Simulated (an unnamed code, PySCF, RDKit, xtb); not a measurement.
**B2SiH4F: from the formula to a structure**

Only the formula B2SiH4F is given (odd number of electrons). Aim: find the structure of lowest free energy at 298.15 K, then its properties.

Plan: many cheap relaxations first (GFN2-xTB), then density-functional screening, relaxation at r2SCAN-D4/def2-SVP, vibrations and a final energy. The numbers are computed, not measured.

7 further runs of the same task are left out: 1 that didn't finish, 6 set aside as unsound or not needed.

**1. Drawing up candidates**

A program enumerates the bonding patterns with one Lewis structure each (two rings at most, one unusual centre or charged pair), with their diastereomers. O–O, O–halogen and N–halogen bonds and N–N–N chains are not drawn. That gives 21 candidates.

c034 F[B][BH2-][SiH2+]; c049 [BH]B[SiH2]F; c053 [BH3-][B+][SiH]F; c112 FBB[SiH2]; c203 [BH][BH2-][SiH+]F; c256 [BH][SiH2]BF; c267 [BH][B@H-](F)[SiH2+]; c325 B[SiH]BF; c341 B[B][SiH2]F; c405 B[SiH2][B]F; c419 F[B]B[SiH3]; c503 [BH][Si+]([BH3-])F; c508 B[Si](B)F; c615 BB[SiH]F; c633 BB(F)[SiH2]; c767 [BH3-][SiH+][B]F; c835 [BH][SiH](B)F; c845 F[BH2-][B+][SiH2]; c899 [BH]B(F)[SiH3]; c995 [BH][SiH+][BH2-]F; c997 FB[B][SiH3].

Candidates are built by distance geometry, with a force field where one applies, in up to four conformers (letters a to d). 6 starts with atoms placed at random are added, to find patterns that the rules miss.

**2. Search with GFN2-xTB**

All 60 starts are relaxed the same way. One of them, c341a (enumerated, embedded by distance geometry and UFF), in full:

Contents of start.xyz:

```xyz
8
c341a
B     -2.015251    -2.925589     1.825243
B     -0.822130    -1.879296     1.634907
F     -0.128199    -2.169470    -1.209692
Si    -0.477339    -1.022063    -0.115704
H     -2.149083    -3.474602     2.906869
H     -2.732214    -3.247907     0.853065
H      0.669455    -0.096921     0.001212
H     -1.720888    -0.344865    -0.540466
```

Launch:

```console
$ xtb start.xyz --gfn 2 --opt --uhf 1
```

What it wrote, cut to the lines that bear on the results:

```text
* xtb version 6.7.1
[...]
          :  # basis functions                  26          :
[...]
          :  # electrons                        21          :
[...]
          :  Hamiltonian                  GFN2-xTB          :
[...]
          :  net charge                          0          :
          :  unpaired electrons                  1          :
[...]
   *** convergence criteria satisfied after 14 iterations ***
[...]
   *** GEOMETRY OPTIMIZATION CONVERGED AFTER 21 ITERATIONS ***
[...]
   *** convergence criteria satisfied after 3 iterations ***
[...]
         ::                     SUMMARY                     ::
         :::::::::::::::::::::::::::::::::::::::::::::::::::::
         :: total energy             -10.926493059157 Eh    ::
         :: gradient norm              0.000959043025 Eh/a0 ::
         :: HOMO-LUMO gap              1.293494298174 eV    ::
         ::.................................................::
         :: SCC energy               -11.006178137562 Eh    ::
         :: -> isotropic ES            0.047456584598 Eh    ::
         :: -> anisotropic ES          0.001416012528 Eh    ::
         :: -> anisotropic XC         -0.002532073958 Eh    ::
         :: -> dispersion             -0.003535612378 Eh    ::
         :: repulsion energy           0.079685078405 Eh    ::
         :: add. restraining           0.000000000000 Eh    ::
         :: total charge              -0.000000000000 e     ::
         :::::::::::::::::::::::::::::::::::::::::::::::::::::
[...]
        11        1.0000           -0.3358781              -9.1397 (HOMO)
        12                         -0.2883431              -7.8462 (LUMO)
[...]
     #   Z          covCN         q      C6AA      α(0)
     1   5          2.850     0.087    19.964     7.461
     2   5          1.922     0.120    40.171    13.338
     3   9          0.705    -0.317    12.532     4.180
     4  14          3.482     0.470   102.087    19.594
     5   1          0.936    -0.066     4.508     3.320
     6   1          0.937    -0.065     4.467     3.304
     7   1          0.917    -0.116     6.166     3.884
     8   1          0.916    -0.112     6.023     3.838
[...]
     #   Z sym  total        # sym  WBO       # sym  WBO       # sym  WBO
 ---------------------------------------------------------------------------
     1   5      3.371 --     2      1.504     6      0.912     5      0.910
     2   5      2.785 --     1      1.504     4      0.990
     3   9      1.129 --     4      1.040
     4  14      3.832 --     3      1.040     2      0.990     8      0.882
                             7      0.881
     5   1      0.996 --     1      0.910
     6   1      0.996 --     1      0.912
     7   1      0.987 --     4      0.881
     8   1      0.987 --     4      0.882
 ---------------------------------------------------------------------------
[...]
molecular dipole:
                 x           y           z       tot (Debye)
 q only:       -0.479       0.127       0.762
   full:       -0.435       0.178       0.711       2.166
molecular quadrupole (traceless):
[...]
          | TOTAL ENERGY              -10.926493059157 Eh   |
          | GRADIENT NORM               0.000959043025 Eh/α |
          | HOMO-LUMO GAP               1.293494298174 eV   |
           -------------------------------------------------
[...]
```

**3. Distinct minima at GFN2-xTB**

59 of the 60 relaxations converged; 32 ended on a minimum already found. 27 distinct structures remain, the lowest 22 here:

```
label             start           SMILES after     spin  energy (kcal/mol)           note
c508b             drawn              B[Si](B)F  doublet                0.0               
c203b             drawn               BB[SiH]F  doublet                6.0  bonds changed
c615b  drawn and random               BB[SiH]F  doublet                6.2               
c325c             drawn               B[SiH]BF  doublet               11.1               
c112c             drawn              FBB[SiH2]  doublet               11.2               
c325d             drawn               B[SiH]BF  doublet               11.6               
c112a             drawn              FBB[SiH2]  doublet               12.6               
c112b             drawn              FBB[SiH2]  doublet               15.2               
c049b             drawn           [BH]B[SiH2]F  doublet               19.6               
c633a  drawn and random            BB(F)[SiH2]  doublet               21.0               
c341a             drawn            B[B][SiH2]F  doublet               23.7               
c899b             drawn            F[B]B[SiH3]  doublet               24.3  bonds changed
c419a             drawn            F[B]B[SiH3]  doublet               24.6               
c034b             drawn  [F][B]1[BH2][SiH2]1 ‡  doublet               30.8  bonds changed
c503b             drawn   [BH][Si]([BH3])[F] ‡  doublet               34.2               
c997b             drawn            FB[B][SiH3]  doublet               39.1               
c767b             drawn     [BH3][SiH][B][F] ‡  doublet               40.7               
c767c             drawn     [BH3][SiH][B][F] ‡  doublet               41.0               
c995a             drawn    [BH][SiH][BH2][F] ‡  doublet               42.7               
c995b             drawn    [BH][SiH][BH2][F] ‡  doublet               43.0               
c034a             drawn    [F][B][BH2][SiH2] ‡  doublet               43.6               
c405a             drawn            B[SiH2][B]F  doublet               50.1
```

‡ marks the bonded skeleton alone, with all bonds drawn single: no Lewis structure was assigned that passes a check against the bond lengths.

GFN2-xTB has no spin polarisation, so it can't rank spin states and is rough for open shells.

**4. Second filter: single points**

A choice of the minima (the low ones first, few conformers of a pattern, up to a cap) and the lowest that fell apart get a single point at r2SCAN-D4/def2-SVP on the tight-binding geometry, and one at HF/STO-3G for comparison. Within 40 kcal/mol but not screened, among others: c112b. The first, c508b:

Contents of input.yaml:

```yaml
basis:
  gaussian: {orbitals: def2-SVP}
crystal:
  periodic: [false, false, false]
  atoms:
    - {symbol: B, position_ang: [-1.134496, -3.161743, 2.027049]}
    - {symbol: B, position_ang: [-0.967661, -0.365419, -0.224106]}
    - {symbol: F, position_ang: [-1.560851, -3.151669, -0.859746]}
    - {symbol: Si, position_ang: [-1.190876, -2.153773, 0.406407]}
    - {symbol: H, position_ang: [-0.877626, -2.634026, 3.044492]}
    - {symbol: H, position_ang: [-1.354676, -4.313888, 2.067439]}
    - {symbol: H, position_ang: [-0.694493, 0.497213, 0.525171]}
    - {symbol: H, position_ang: [-1.097784, -0.067439, -1.351818]}
magnetization: {spin_polarized: true, initial_magnetization: 1}
hamiltonian: {xc: r2scan, dispersion: d4}
scf: {lower_state_search: off}
output: {orbitals: {seedname: orbitals}}
```

Launch:

```console
$ dft run input.yaml --threads 1 --pin off --max-ram 2610MiB --events-out events.jsonl --progress --plain --runs-dir runs
```

What it wrote, cut to the lines that bear on the results:

```text
Warning: RAYON_NUM_THREADS=1 ignored (pool sized by the plan → 1); use --threads N
Functional definition: r2SCAN
  name "r2SCAN"
[...]
884 factors; their error is unknown
[...]
mean field -12002.13585343 eV, -441.0703572736 hartree, gradient 3.9e-6 eV, S^2 0.754967; 0 other end points of the search recorded, 0 dependent functions left out
reference -12002.13586559 eV, -441.0703577206 hartree; 19, 18 occupied and 61, 62 virtual orbitals, 884 factors
Total energy: -12002.16855719 eV, -441.0715591146 hartree
Checks for a lower state left out: stability, starts, cluster_reference, orbital_swaps, neighbouring_geometries, increment
```

Run time: 3.9 s. Hardware: 1 thread of Arm Neoverse V1, shared host.

Relative energies in kcal/mol, each column from its lowest structure that stays in one piece:

```
label                 SMILES     spin  GFN2-xTB  HF/STO-3G  r2SCAN-D4/def2-SVP
c899b            F[B]B[SiH3]  doublet      24.3        6.1                 0.0
c419a            F[B]B[SiH3]  doublet      24.6        6.7                 0.9
c325d               B[SiH]BF  doublet      11.6        0.0                 3.8
c325c               B[SiH]BF  doublet      11.1        1.0                 4.1
c112c              FBB[SiH2]  doublet      11.2       16.5                 6.9
c112a              FBB[SiH2]  doublet      12.6       16.0                 7.4
c034b  [F][B]1[BH2][SiH2]1 ‡  doublet      30.8       25.6                 9.5
c508b              B[Si](B)F  doublet       0.0       32.2                12.6
c203b               BB[SiH]F  doublet       6.0       46.0                15.1
c049b           [BH]B[SiH2]F  doublet      19.6       46.6                16.0
c615b               BB[SiH]F  doublet       6.2       47.1                16.6
c633a            BB(F)[SiH2]  doublet      21.0       25.1                17.1
c997b            FB[B][SiH3]  doublet      39.1       19.0                17.4
c341a            B[B][SiH2]F  doublet      23.7       44.8                20.6
c503b   [BH][Si]([BH3])[F] ‡  doublet      34.2       79.9                46.2
 c765            B1B[SiH]1.F  doublet      84.0      144.0                67.3
```

‡ marks the bonded skeleton alone, with all bonds drawn single: no Lewis structure was assigned that passes a check against the bond lengths.

Measured from c899b, GFN2-xTB misplaces c508b by 37 kcal/mol against r2SCAN-D4/def2-SVP, so minima dropped on its energies alone could hide the lowest isomer.

**5. Relaxing the best candidates**

6 candidates are relaxed at r2SCAN-D4/def2-SVP (chosen among the lowest in one piece). The first, c899b:

Contents of input.yaml:

```yaml
crystal:
  periodic: [false, false, false]
  atoms:
    - {symbol: B, position_ang: [-1.751296, -2.801739, 0.802692]}
    - {symbol: B, position_ang: [-2.103419, -2.738071, -0.661478]}
    - {symbol: F, position_ang: [-2.265152, -2.487032, -1.917966]}
    - {symbol: Si, position_ang: [-0.553030, -1.325472, 1.344025]}
    - {symbol: H, position_ang: [-2.043436, -3.539216, 1.664323]}
    - {symbol: H, position_ang: [0.708701, -1.814204, 1.930638]}
    - {symbol: H, position_ang: [-1.158574, -0.461822, 2.375086]}
    - {symbol: H, position_ang: [-0.124717, -0.387499, 0.290214]}
basis:
  gaussian: {orbitals: def2-SVP}
magnetization: {spin_polarized: true, initial_magnetization: 1}
hamiltonian: {xc: {name: r2SCAN}, dispersion: d4}
relax: {f_tol: 0.003}
```

Launch:

```console
$ dft run input.yaml --threads 1 --pin off --max-ram 2610MiB --events-out events.jsonl --progress --plain --runs-dir runs
```

What it wrote, cut to the lines that bear on the results:

```text
Warning: RAYON_NUM_THREADS=1 ignored (pool sized by the plan → 1); use --threads N
[...]
[... 2 set-up lines as earlier in the session ...]
[...]
884 factors; their error is unknown
[...]
mean field -12002.68264858 eV, -441.0904516248 hartree, gradient 7.1e-5 eV, S^2 0.754789; 0 other end points of the search recorded, 0 dependent functions left out
[...]
reference -12002.68266017 eV, -441.0904520507 hartree; 19, 18 occupied and 61, 62 virtual orbitals, 884 factors
relax step   1: F+E_penalty+E_count = -12002.71593119 eV  Δ(F+E_penalty+E_count) = +0.000e0 eV  max|allowed force component| = 2.031e0 eV/Å  Δτ_max = 0.0000 Å  (32 SCF iters, accepted)
[...]
relax step   4: F+E_penalty+E_count = -12002.82948640 eV  Δ(F+E_penalty+E_count) = -2.549e-3 eV  max|allowed force component| = 5.476e-2 eV/Å  Δτ_max = 0.0264 Å  (35 SCF iters, accepted)
[...]
reference -12002.79830320 eV, -441.0947018536 hartree; 19, 18 occupied and 61, 62 virtual orbitals, 884 factors
Total energy: -12002.83127518 eV, -441.0959135515 hartree
Atom 0 at    -1.733457    -2.771617     0.821820 Å, force     0.000033     0.000113    -0.000272 eV/Å
Atom 1 at    -2.095370    -2.725560    -0.698579 Å, force     0.000105    -0.000089     0.000378 eV/Å
Atom 2 at    -2.307524    -2.568580    -1.950855 Å, force     0.000062     0.000057    -0.000239 eV/Å
Atom 3 at    -0.509992    -1.277509     1.384450 Å, force     0.000184     0.000174     0.000158 eV/Å
Atom 4 at    -2.120393    -3.593238     1.613469 Å, force    -0.000288    -0.000133     0.000154 eV/Å
Atom 5 at     0.765796    -1.821875     1.953268 Å, force     0.000127    -0.000041    -0.000104 eV/Å
Atom 6 at    -1.153191    -0.435980     2.445455 Å, force    -0.000052    -0.000081     0.000052 eV/Å
Atom 7 at    -0.136792    -0.360695     0.258507 Å, force    -0.000172    -0.000000    -0.000128 eV/Å
Dipole moment:    -0.149612    -0.091794    -0.320990 e Å
```

Run time: 1.9 min. Hardware: 1 thread of Arm Neoverse V1, shared host.

Energy change by step (eV): 0.0000, -0.0975, -0.1110, -0.1136, -0.1147, -0.1149, -0.1151, -0.1149, -0.1152, -0.1153, -0.1153, -0.0859, -0.1153.

After the run. Bond lengths: B1–B2 1.564 Å, B2–F3 1.280 Å, B1–Si4 2.011 Å, B1–H5 1.205 Å, Si4–H6 1.499 Å, Si4–H7 1.499 Å, Si4–H8 1.499 Å. Angles: B1–B2–F3 173.5°, B2–B1–Si4 113.0°, B2–B1–H5 125.8°, Si4–B1–H5 121.2°, B1–Si4–H6 110.7°, B1–Si4–H7 110.7°, B1–Si4–H8 113.3°, H6–Si4–H7 107.5°, H6–Si4–H8 107.2°, H7–Si4–H8 107.2°.

**6. Ranking at r2SCAN-D4/def2-SVP**

```
label     spin  r2SCAN-D4/def2-SVP (kcal/mol)  r2SCAN-D4/def2-SVP, relaxed (kcal/mol)     time                   note
c899b  doublet                            0.0                                     0.0  1.9 min                       
c419a  doublet                            0.9                                     0.0  2.4 min  same minimum as c899b
c112c  doublet                            6.9                                     3.6  2.8 min                       
c112a  doublet                            7.4                                     3.6    3 min  same minimum as c112c
c325d  doublet                            3.8                                     3.7     65 s                       
c325c  doublet                            4.1                                     3.8     62 s
```

c899b: Bond lengths: B1–B2 1.564 Å, B2–F3 1.280 Å, B1–Si4 2.011 Å, B1–H5 1.205 Å, Si4–H6 1.499 Å, Si4–H7 1.499 Å, Si4–H8 1.499 Å. Angles: B1–B2–F3 173.5°, B2–B1–Si4 113.0°, B2–B1–H5 125.8°, Si4–B1–H5 121.2°, B1–Si4–H6 110.7°, B1–Si4–H7 110.7°, B1–Si4–H8 113.3°, H6–Si4–H7 107.5°, H6–Si4–H8 107.2°, H7–Si4–H8 107.2°.

c419a: Bond lengths: B1–B2 1.564 Å, B1–F3 1.280 Å, B2–Si4 2.011 Å, B2–H5 1.205 Å, Si4–H6 1.499 Å, Si4–H7 1.499 Å, Si4–H8 1.499 Å. Angles: B1–B2–Si4 113.0°, B2–B1–F3 173.4°, B1–B2–H5 125.8°, Si4–B2–H5 121.2°, B2–Si4–H6 110.7°, B2–Si4–H7 113.3°, B2–Si4–H8 110.7°, H6–Si4–H7 107.2°, H6–Si4–H8 107.5°, H7–Si4–H8 107.2°.

c112c: Bond lengths: B1–B2 1.682 Å, B1–F3 1.334 Å, B2–Si4 1.931 Å, B1–H5 1.221 Å, B2–H6 1.212 Å, Si4–H7 1.492 Å, Si4–H8 1.492 Å. Angles: B1–B2–Si4 123.0°, B2–B1–F3 123.1°, B1–B2–H6 121.3°, Si4–B2–H6 115.6°, B2–B1–H5 121.7°, F3–B1–H5 115.3°, B2–Si4–H7 124.4°, B2–Si4–H8 125.0°, H7–Si4–H8 110.6°.

c112a: Bond lengths: B1–B2 1.682 Å, B1–F3 1.334 Å, B2–Si4 1.931 Å, B1–H5 1.221 Å, B2–H6 1.212 Å, Si4–H7 1.492 Å, Si4–H8 1.492 Å. Angles: B1–B2–Si4 123.0°, B2–B1–F3 123.0°, B1–B2–H6 121.3°, Si4–B2–H6 115.6°, B2–B1–H5 121.7°, F3–B1–H5 115.3°, B2–Si4–H7 124.4°, B2–Si4–H8 125.0°, H7–Si4–H8 110.6°.

**7. Vibrations and thermal terms**

The lowest few in one piece go on as finalists. Harmonic vibrations at r2SCAN-D4/def2-SVP test each finalist and give the zero-point energy and the thermal terms. The first, c899b:

Contents of input.yaml:

```yaml
crystal:
  periodic: [false, false, false]
  atoms:
    - {symbol: B, position_ang: [-1.733457, -2.771617, 0.821820]}
    - {symbol: B, position_ang: [-2.095370, -2.725560, -0.698579]}
    - {symbol: F, position_ang: [-2.307524, -2.568580, -1.950855]}
    - {symbol: Si, position_ang: [-0.509992, -1.277509, 1.384450]}
    - {symbol: H, position_ang: [-2.120393, -3.593238, 1.613469]}
    - {symbol: H, position_ang: [0.765796, -1.821875, 1.953268]}
    - {symbol: H, position_ang: [-1.153191, -0.435980, 2.445455]}
    - {symbol: H, position_ang: [-0.136792, -0.360695, 0.258507]}
basis:
  gaussian:
    orbitals: def2-SVP
magnetization:
  spin_polarized: true
  initial_magnetization: 1
hamiltonian:
  xc: {name: r2SCAN}
  dispersion: d4
scf:
  lower_state_search: off
phonons: {}
```

Launch:

```console
$ dft run input.yaml --threads 1 --pin off --max-ram 2610MiB --events-out events.jsonl --progress --plain --runs-dir runs
```

What it wrote, cut to the lines that bear on the results:

```text
Warning: RAYON_NUM_THREADS=1 ignored (pool sized by the plan → 1); use --threads N
[... 2 set-up lines as earlier in the session ...]
[...]
884 factors; their error is unknown
[...]
mean field -12002.79829394 eV, -441.0947015136 hartree, gradient 3.3e-6 eV, S^2 0.755105; 0 other end points of the search recorded, 0 dependent functions left out
[...]
reference -12002.79830567 eV, -441.0947019444 hartree; 19, 18 occupied and 61, 62 virtual orbitals, 884 factors
[...]
884 factors; their error is unknown
mean field -12002.79825798 eV, -441.0947001920 hartree, gradient 2.3e-6 eV, S^2 0.755108; 0 other end points of the search recorded, 0 dependent functions left out
[...]
reference -12002.79826971 eV, -441.0947006228 hartree; 19, 18 occupied and 61, 62 virtual orbitals, 884 factors
[...]
884 factors; their error is unknown
[...]
Atom 1 at    -2.095370    -2.725560    -0.698579 Å, force     0.000132    -0.000124     0.000475 eV/Å
Atom 2 at    -2.307524    -2.568580    -1.950855 Å, force     0.000035     0.000074    -0.000336 eV/Å
Atom 3 at    -0.509992    -1.277509     1.384450 Å, force     0.000197     0.000155     0.000144 eV/Å
Atom 4 at    -2.120393    -3.593238     1.613469 Å, force    -0.000293    -0.000118     0.000140 eV/Å
Atom 5 at     0.765796    -1.821875     1.953268 Å, force     0.000133    -0.000040    -0.000105 eV/Å
Atom 6 at    -1.153191    -0.435980     2.445455 Å, force    -0.000067    -0.000085     0.000055 eV/Å
Atom 7 at    -0.136792    -0.360695     0.258507 Å, force    -0.000175     0.000004    -0.000120 eV/Å
Dipole moment:    -0.149611    -0.091796    -0.320989 e Å
Vibrations: 61.42 89.91 321.31 413.29 423.71 504.59 566.55 676.56 744.37 888.97 909.31 941.99 946.03 1619.10 2189.56 2190.67 2192.49 2640.89 cm⁻¹, zero-point energy 1.135740 eV
Checks for a lower state left out: stability, starts, cluster_reference, orbital_swaps, neighbouring_geometries, increment
```

It took 2.9 min on 1 thread of Arm Neoverse V1, shared host.

**8. Thermal terms of the finalists**

At 298.15 K and 1 atm, ideal gas, rigid rotor and harmonic oscillator:

```
label       SMILES     spin  point group  lowest mode (cm⁻¹)  zero-point (kcal/mol)  G − E (kcal/mol)
c899b  F[B]B[SiH3]  doublet           Cs                  61                   26.2               7.0
c112c    FBB[SiH2]  doublet           C1                  75                   26.4               7.0
c325d     B[SiH]BF  doublet           Cs                  84                   27.1               8.2
c325c     B[SiH]BF  doublet           Cs                 105                   27.1               8.2
```

Chiral structures get −RT ln 2 for their mirror image.

**9. Last filter: a higher level**

Each finalist gets a single point at CCSD(T)/def2-SVP + MP2/def2-TZVPP - MP2/def2-SVP.

c899b, CCSD(T)/def2-SVP:

input.yaml, as its differences from that of step 7:

```diff
@@ -12,12 +12,5 @@
 basis:
-  gaussian:
-    orbitals: def2-SVP
-magnetization:
-  spin_polarized: true
-  initial_magnetization: 1
-hamiltonian:
-  xc: {name: r2SCAN}
-  dispersion: d4
-scf:
-  lower_state_search: off
-phonons: {}
+  gaussian: {orbitals: def2-SVP}
+magnetization: {spin_polarized: true, initial_magnetization: 1}
+correlation: {method: ccsd_t, frozen_orbitals: {F: 1, B: 1, Si: 5, H: 0}}
+scf: {omitted_lower_state_checks: [cluster_reference]}
```

Launch:

```console
$ dft run input.yaml --threads 1 --pin off --max-ram 2610MiB --events-out events.jsonl --progress --plain --runs-dir runs
```

What it wrote, cut to the lines that bear on the results:

```text
Warning: RAYON_NUM_THREADS=1 ignored (pool sized by the plan → 1); use --threads N
Functional definition: HF
  name "HF"
[...]
787 factors; integrals over basis functions are off by at most 1.1e-3 eV
[...]
mean field -11968.44610883 eV, -439.8322819954 hartree, gradient 1.5e-6 eV, S^2 0.756207; 0 other end points of the search recorded, 0 dependent functions left out
8 core orbitals not correlated: weight in the atoms' cores, before any rotation towards them, 1.000 or more for the frozen orbitals, at most 0.000 for the correlated occupied ones
reference -11968.44610883 eV, -439.8322819954 hartree; 11, 10 occupied and 61, 62 virtual orbitals, 787 factors
second order -11.82872720 eV of doubles, -0.00000000 eV of singles
cycle   1  -12.59147942 eV  change   -7.6e-1 eV  update   9.8e-2
[...]
cycle  10  -13.08538175 eV  change    1.7e-5 eV  update   1.8e-5
perturbative correction -0.34561439 eV, -0.0127010946 hartree
Total energy: -11981.87710497 eV, -440.3258619997 hartree
Checks for a lower state left out: cluster_reference
```

Run time: 15 s. Hardware: 1 thread of Arm Neoverse V1, shared host.

(Continued in part 2 of 2.)
